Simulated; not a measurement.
# 8 HCl in a periodic box: molecular dynamics, part 2 of 3

Aim: see how the packed molecules move, order and perhaps react. The start is relaxed first. Runs: 300 steps of 0.5 fs under a Langevin thermostat at 1000 K; 400 steps of 0.5 fs under a Langevin thermostat and barostat at 1000 K and 1 GPa. The molecules were packed at random to 1.187 g/cm³.

DFT PBE+D3(BJ), plane waves, PAW, scalar-relativistic, no spin polarisation. Earlier steps stand in the parts before.

## 7. Frames from the trajectory

Positions (Å) and forces (eV/Å):

```xyz
16
Lattice="7.417 0.000 0.000 0.000 7.417 0.000 0.000 0.000 7.417" Properties=species:S:1:pos:R:3:forces:R:3 pbc="T T T" time_fs=25.0 T=687 dE=0.5289
Cl    7.108    5.070    6.176    0.114   -0.061    0.110
H     6.930    5.009    4.890   -0.088    0.127   -0.052
Cl    3.079    3.808    0.921   -0.023    0.814   -0.820
H     3.176    4.878    0.112   -0.041   -0.815    0.744
Cl    2.015    0.394    2.568    0.158    0.644    1.668
H     2.089    0.919    3.826   -0.101   -0.626   -1.603
Cl    1.013    1.393    6.129   -0.146    0.169   -0.103
H     1.702    2.432    6.514   -0.040    0.143    0.082
Cl    4.965    1.785    4.599   -0.009    0.046    0.083
H     4.521    1.097    5.645    0.063    0.062   -0.133
Cl    5.939    6.134    3.049    0.066   -1.144   -0.733
H     5.890    7.191    3.740   -0.143    1.061    0.571
Cl    6.620    2.378    1.497   -0.380    0.216   -0.017
H     7.869    2.108    1.633    0.243   -0.160    0.156
Cl    3.706   -0.144    7.025   -1.260    0.206    0.129
H     2.379    0.419    6.895    1.587   -0.682   -0.083
16
Lattice="7.417 0.000 0.000 0.000 7.417 0.000 0.000 0.000 7.417" Properties=species:S:1:pos:R:3:forces:R:3 pbc="T T T" time_fs=50.0 T=842 dE=0.8194
Cl    7.097    5.030    6.236   -0.046   -0.056   -0.278
H     6.745    4.787    5.000    0.050    0.134    0.248
Cl    3.174    3.943    0.885   -0.418   -1.478    0.513
H     3.455    5.088    0.475    0.294    1.377   -0.522
Cl    2.023    0.392    2.429   -0.139    0.403    1.655
H     1.801    0.773    3.712    0.240   -0.386   -1.544
Cl    0.998    1.413    6.108   -0.263    0.712   -0.175
H     1.411    2.576    6.584   -0.072   -0.480   -0.296
Cl    4.994    1.731    4.695    0.122   -0.039   -0.246
H     4.520    0.904    5.671    0.353    0.598   -0.600
Cl    5.968    6.052    2.868    0.318   -1.549   -1.030
H     5.720    7.020    3.610   -0.395    1.557    1.021
Cl    6.615    2.216    1.334   -1.639   -0.127    0.113
H     7.833    2.478    1.369    1.400    0.252    0.173
Cl    3.719    0.051    6.954    0.823   -1.229    1.145
H     2.547    0.463    6.561   -0.629    0.311   -0.177
16
Lattice="7.417 0.000 0.000 0.000 7.417 0.000 0.000 0.000 7.417" Properties=species:S:1:pos:R:3:forces:R:3 pbc="T T T" time_fs=75.0 T=678 dE=1.3739
Cl    7.051    5.015    6.310   -0.914    0.419   -1.139
H     6.217    5.338    5.286    1.011   -0.506    1.092
Cl    3.252    4.008    0.839    1.267   -2.062   -1.340
H     2.637    4.880    1.421   -1.361    2.059    1.331
Cl    2.063    0.313    2.278   -0.419    0.021    0.902
H     1.272    0.481    3.327    0.509   -0.140   -0.678
Cl    1.100    1.429    6.007   -0.742    1.272   -0.397
H     1.012    2.758    6.186    0.089   -1.082   -0.070
Cl    4.995    1.803    4.727    0.171    0.172    0.373
H     4.648    1.355    5.989    0.205    0.432   -1.332
Cl    5.952    5.928    2.571    0.840   -3.721   -2.467
H     5.722    6.862    3.253   -0.960    3.843    2.637
Cl    6.575    2.062    1.310   -0.295    0.097    0.064
H     7.626    2.517    1.893    0.148    0.030    0.029
Cl    3.765    0.091    6.930    0.184   -1.140    1.068
H     2.502    0.480    6.862    0.269    0.305   -0.071
16
Lattice="7.417 0.000 0.000 0.000 7.417 0.000 0.000 0.000 7.417" Properties=species:S:1:pos:R:3:forces:R:3 pbc="T T T" time_fs=100.0 T=1025 dE=1.3358
Cl    6.922    5.042    6.419    0.078   -0.121   -0.113
H     6.735    5.777    5.375   -0.005    0.006   -0.046
Cl    3.312    4.003    0.743    0.908   -0.049   -1.528
H     2.629    3.953    1.773   -0.933   -0.068    1.555
Cl    2.082    0.312    2.146   -1.253   -0.398    0.792
H     0.863   -0.003    2.623    1.166    0.306   -0.468
Cl    1.224    1.510    5.769   -0.849    2.236   -0.196
H     0.734    2.814    5.706    0.638   -2.006    0.128
Cl    4.996    1.897    4.633    0.112    0.427   -0.088
H     4.834    2.097    5.907    0.081   -0.100   -0.358
Cl    6.044    5.857    2.337    1.190   -3.303    0.617
H     5.648    6.983    2.237   -1.218    3.358   -0.326
Cl    6.556    2.028    1.325   -0.396    0.012   -0.157
H     7.677    2.564    1.633    0.289    0.015    0.066
Cl    3.805   -0.065    6.884    0.569   -0.769    0.005
H     3.280    0.997    7.348   -0.377    0.453    0.121
16
Lattice="7.417 0.000 0.000 0.000 7.417 0.000 0.000 0.000 7.417" Properties=species:S:1:pos:R:3:forces:R:3 pbc="T T T" time_fs=125.0 T=861 dE=1.2145
Cl    6.892    5.115    6.515   -0.662   -0.817    1.472
H     7.422    5.555    5.491    0.841    0.747   -1.623
Cl    3.467    4.010    0.588   -0.052    1.003   -1.255
H     3.394    3.164    1.493   -0.074   -1.198    1.304
Cl    2.086    0.315    2.165   -0.759    0.009   -0.108
H     0.843    0.269    1.701    0.738   -0.114    0.248
Cl    1.348    1.458    5.532   -2.222    0.586   -0.842
H     0.104    1.838    5.000    1.998   -0.568    0.980
Cl    5.037    2.199    4.571    0.307   -0.143   -0.632
H     4.509    2.823    5.548   -0.200    0.347    0.470
Cl    6.046    5.880    2.310    1.906   -0.630    3.664
H     5.464    6.088    1.292   -1.984    0.750   -3.400
Cl    6.570    2.097    1.344    0.265    0.037    0.004
H     7.796    2.335    1.710   -0.240    0.054   -0.103
Cl    3.965   -0.246    6.868    0.186   -0.213   -0.260
H     3.996    0.962    7.295   -0.048    0.150    0.080
16
Lattice="7.417 0.000 0.000 0.000 7.417 0.000 0.000 0.000 7.417" Properties=species:S:1:pos:R:3:forces:R:3 pbc="T T T" time_fs=150.0 T=832 dE=1.0093
Cl    6.943    5.051    6.656   -0.483   -0.853    0.867
H     7.557    5.742    5.821    0.764    0.776   -1.032
Cl    3.526    3.949    0.419   -1.334    0.857   -0.568
H     4.427    3.223    0.882    1.238   -0.936    0.671
Cl    2.131    0.313    2.124   -0.328   -0.147    0.075
H     0.881    0.035    1.883    0.276    0.033    0.012
Cl    1.565    1.400    5.537   -0.994   -0.140   -0.035
H     0.314    0.998    5.596    0.646    0.365    0.003
Cl    5.078    2.445    4.553    0.750   -1.198   -0.874
H     4.471    3.326    5.184   -0.791    1.282    0.928
Cl    5.894    5.890    2.398    1.806    0.522    1.856
H     4.969    5.626    1.639   -1.834   -0.451   -1.545
Cl    6.522    2.023    1.371    0.004   -0.160   -0.131
H     7.579    2.549    1.894    0.016    0.128   -0.023
Cl    4.047   -0.314    6.813   -0.046   -1.317    0.147
H     4.363    0.879    6.612    0.310    1.239   -0.351
```

On run 1: Against a set 1000 K the second half averages 940 K with a spread of 136 K (in equilibrium 16 atoms would scatter by about 204 K, over a far longer run). Over the second half H atoms stand 1.5 Å (root mean square) from where they began, and the farthest move is 2.7 Å.

## 8. Run 2

400 steps of 0.5 fs under a Langevin thermostat and barostat at 1000 K and 1 GPa, starting from the last frame of an earlier run, with new velocities.

input.yaml reads:

```yaml
crystal:
  lattice:
    - [7.41686, 0.0, 0.0]
    - [0.0, 7.41686, 0.0]
    - [0.0, 0.0, 7.41686]
  atoms:
    - { symbol: Cl, position: [0.93613796, 0.68100366, 0.89738293] }
    - { symbol: H, position: [1.01894539, 0.77412615, 0.78479982] }
    - { symbol: Cl, position: [0.47542586, 0.53244212, 0.05643979] }
    - { symbol: H, position: [0.5968763, 0.43452224, 0.11892274] }
    - { symbol: Cl, position: [0.28737903, 0.04221635, 0.28638415] }
    - { symbol: H, position: [0.11877941, 0.00471893, 0.25384101] }
    - { symbol: Cl, position: [0.21105241, 0.18875162, 0.7465131] }
    - { symbol: H, position: [0.04235788, 0.1345891, 0.75444593] }
    - { symbol: Cl, position: [0.68460162, 0.32960956, 0.61386826] }
    - { symbol: H, position: [0.60276502, 0.44836394, 0.69891933] }
    - { symbol: Cl, position: [0.79472147, 0.79406757, 0.32325609] }
    - { symbol: H, position: [0.66990324, 0.75852117, 0.22091443] }
    - { symbol: Cl, position: [0.87931406, 0.27280166, 0.18482104] }
    - { symbol: H, position: [1.02188666, 0.34360556, 0.25533912] }
    - { symbol: Cl, position: [0.54565468, -0.04231814, 0.91855738] }
    - { symbol: H, position: [0.58824375, 0.11847578, 0.89145334] }
basis:
  ecutwfc: 420.0
kpoints:
  mp_grid: { grid: [1, 1, 1] }
hamiltonian:
  xc: pbe
  dispersion: d3bj
scf:
  occupations: { method: fermi_dirac, width: 0.05 }
  lower_state_search: "off"
md:
  timestep: 0.5
  n_steps: 400
  ensemble: npt_langevin
  temperature: 1000.0
  initial_velocities: maxwell_boltzmann
  seed: 366415
  friction: 0.02
  pressure: 1.0
  fix_cell: [shape]
```

On the command line:

```
$ dft run input.yaml --threads 1 --pin off --max-ram 3072MiB --backend cpu --events-out ev --progress --plain --runs-dir out
```

The log of the run, shortened:

```text
Warning: md: disabling space-group detection — thermal motion breaks the input geometry's symmetry, so no spatial operation reduces the k-mesh or symmetrises the density; time reversal is kept, so that k and −k are solved as one point where they differ and the mesh holds both, and exact [...]
Warning: RAYON_NUM_THREADS=1 ignored (pool sized by the plan → 1); use --threads N
[...]
Pseudopotentials: kind: paw
Pseudopotential: Cl, paw, valence charge 7, recommended cutoff 420 eV (normal), Cl.paw
Pseudopotential: H, paw, valence charge 1, recommended cutoff 420 eV (normal), H.paw
[...]
md step    18: t =     9.00 fs  T =   960.7 K  F+E_penalty+E_count = -8770.27386237 eV  E_kin = 1.986982 eV  conserved = -8766.56752035 eV  P_inst = 1.2009 GPa  V = 407.3452 Å³  selection 1  (5 SCF iters)
[...]
md step    24: t =    12.00 fs  T =  1027.9 K  F+E_penalty+E_count = -8770.47643481 eV  E_kin = 2.125958 eV  conserved = -8766.57054321 eV  P_inst = 2.4187 GPa  V = 405.4062 Å³  selection 1  (5 SCF iters)
md step    25: t =    12.50 fs  T =  1012.9 K  F+E_penalty+E_count = -8770.38240253 eV  E_kin = 2.094749 eV  conserved = -8766.56829105 eV  P_inst = 2.3181 GPa  V = 405.0202 Å³  selection 1  (5 SCF iters)
```

## 9. The output, continued: dynamics from the last frame of the run before

The log, continued, shortened:

```text
md step    26: t =    13.00 fs  T =   921.1 K  F+E_penalty+E_count = -8770.29778501 eV  E_kin = 1.904940 eV  conserved = -8766.56623409 eV  P_inst = 2.0530 GPa  V = 404.6204 Å³  selection 1  (5 SCF iters)
[...]
md step    39: t =    19.50 fs  T =   909.9 K  F+E_penalty+E_count = -8770.27448445 eV  E_kin = 1.881890 eV  conserved = -8766.56591439 eV  P_inst = 0.7145 GPa  V = 399.7106 Å³  selection 1  (5 SCF iters)
[...]
  conserved energy: peak-to-peak 1.179e-2 eV (7.368e-4 eV/atom) at the most on one of 2 selections of grids, which stood over 62.5 fs
  cell: V = 468.9154 Å³ at the end; means of 401 rows, the approach among them: V = 421.9288 Å³, P_inst = 1.3043 GPa
  mean static stress (GPa): xx 0.5269  yy 0.8316  zz 0.6521  yz -0.1892  xz -0.1166  xy -0.2451
  the result is of one more SCF, on plane waves selected at the last cell: its energy does not rank with the rows'
```

Run time: 9.7 min. Hardware: 1 thread of Arm Neoverse V2, shared host; peak memory 0.43 GiB.

## 10. The trajectory

One step in 16; energies are changes from step 0; msd is the mean square displacement from the start, the centre of mass held:

```
time (fs)  T (K)  potential energy change (meV/atom)  conserved energy change (meV/atom)  volume (Å³/atom)  pressure (GPa)  msd H (Å²)  msd Cl (Å²)
      0.0    938                                 0.0                                0.00             25.50             2.3       0.000        0.000
      8.0    826                                23.6                                0.31             25.48             0.3       0.114        0.003
     16.0    951                                15.6                                0.23             25.16            -0.4       0.413        0.012
     24.0   1007                                 0.0                                0.31             24.74             1.8       0.761        0.028
     32.0   1278                                 5.0                                0.41             24.46             1.4       1.288        0.049
     40.0   1252                                16.6                                0.47             24.23             0.3       1.902        0.080
     48.0   1138                                15.1                                0.25             23.97             1.5       2.506        0.117
     56.0    865                                46.0                                0.56             23.79             1.8       2.981        0.156
     64.0   1052                                52.5                                0.48             23.83             2.7       3.285        0.199
     72.0    979                                43.0                                0.23             24.08             1.9       3.609        0.233
     80.0   1005                                48.2                                0.49             24.52             1.7       3.779        0.256
     88.0   1079                                44.3                                0.37             24.92             2.5       4.002        0.274
     96.0   1327                                43.2                                0.23             25.23             0.7       4.427        0.279
    104.0   1697                                33.6                                0.38             25.52             1.2       4.679        0.285
    112.0   1582                                20.1                                0.32             26.02             1.6       4.805        0.298
    120.0   1573                                20.7                                0.23             26.60             0.8       5.084        0.327
    128.0   1389                                25.6                                0.49             27.30             1.4       5.240        0.363
    136.0   1444                                16.2                                0.21             27.84             1.1       5.184        0.401
    144.0   1315                                24.7                                0.27             28.29             1.0       5.058        0.452
    152.0   1198                                44.8                                0.43             28.84             1.9       4.998        0.509
    160.0   1305                                45.3                                0.20             29.24             0.3       4.916        0.564
    168.0   1393                                39.5                               -0.02             29.37             1.0       4.572        0.616
    176.0   1125                                65.6                                0.34             29.37             2.4       4.279        0.683
    184.0   1136                                48.7                                0.24             29.48             0.8       4.109        0.755
    192.0   1283                                30.4                                0.05             29.50             0.8       4.118        0.819
    200.0   1250                                30.2                                0.46             29.31             2.0       3.985        0.873
```

time (fs), T (K) and a bar:
```
      0.0        938 ####
      8.5        835 
     17.5       1016 #######
     26.0        927 ###
     35.0       1280 #################
     43.5       1194 ##############
     52.0        905 ###
     61.0        978 #####
     69.5        941 ####
     78.5       1127 ###########
     87.0       1028 #######
     95.5       1329 ###################
    104.5       1628 ##############################
    113.0       1602 #############################
    121.5       1460 ########################
    130.5       1303 ##################
    139.0       1311 ##################
    148.0       1282 #################
    156.5       1385 #####################
    165.0       1289 #################
    174.0       1461 ########################
    182.5        987 ######
    191.5       1266 ################
    200.0       1250 ################
```

Pair distribution over the second half of the run:

```
r (Å)  g Cl–Cl  g Cl–H  g H–H
 0.68     0.00    0.00   0.00
 0.84     0.00    0.00   0.00
 1.00     0.00    0.00   0.00
 1.16     0.00    3.35   0.00
 1.32     0.00   12.08   0.00
 1.48     0.00    1.13   0.00
 1.64     0.00    0.00   0.00
 1.80     0.00    0.00   0.00
 1.96     0.00    0.06   0.18
 2.12     0.00    0.15   0.36
 2.28     0.00    0.38   0.30
 2.44     0.00    0.41   0.81
 2.60     0.00    0.67   1.51
 2.76     0.15    0.88   1.07
 2.92     0.62    0.90   0.97
 3.08     0.51    1.12   1.27
 3.24     1.16    1.20   1.44
 3.40     0.90    1.33   1.80
 3.56     1.07    1.10   1.26
```

First peaks of g(r) (not always the tallest), and, where a minimum follows, the mean number of second-named atoms round a first-named one up to the next minimum:

```
 pair  peak (Å)  height  minimum (Å)  neighbours
Cl–Cl      3.32     1.2            -           -
 Cl–H      1.32    12.1         1.64         1.0
  H–H      2.60     1.5            -           -
```

[end of part 2 of 3]
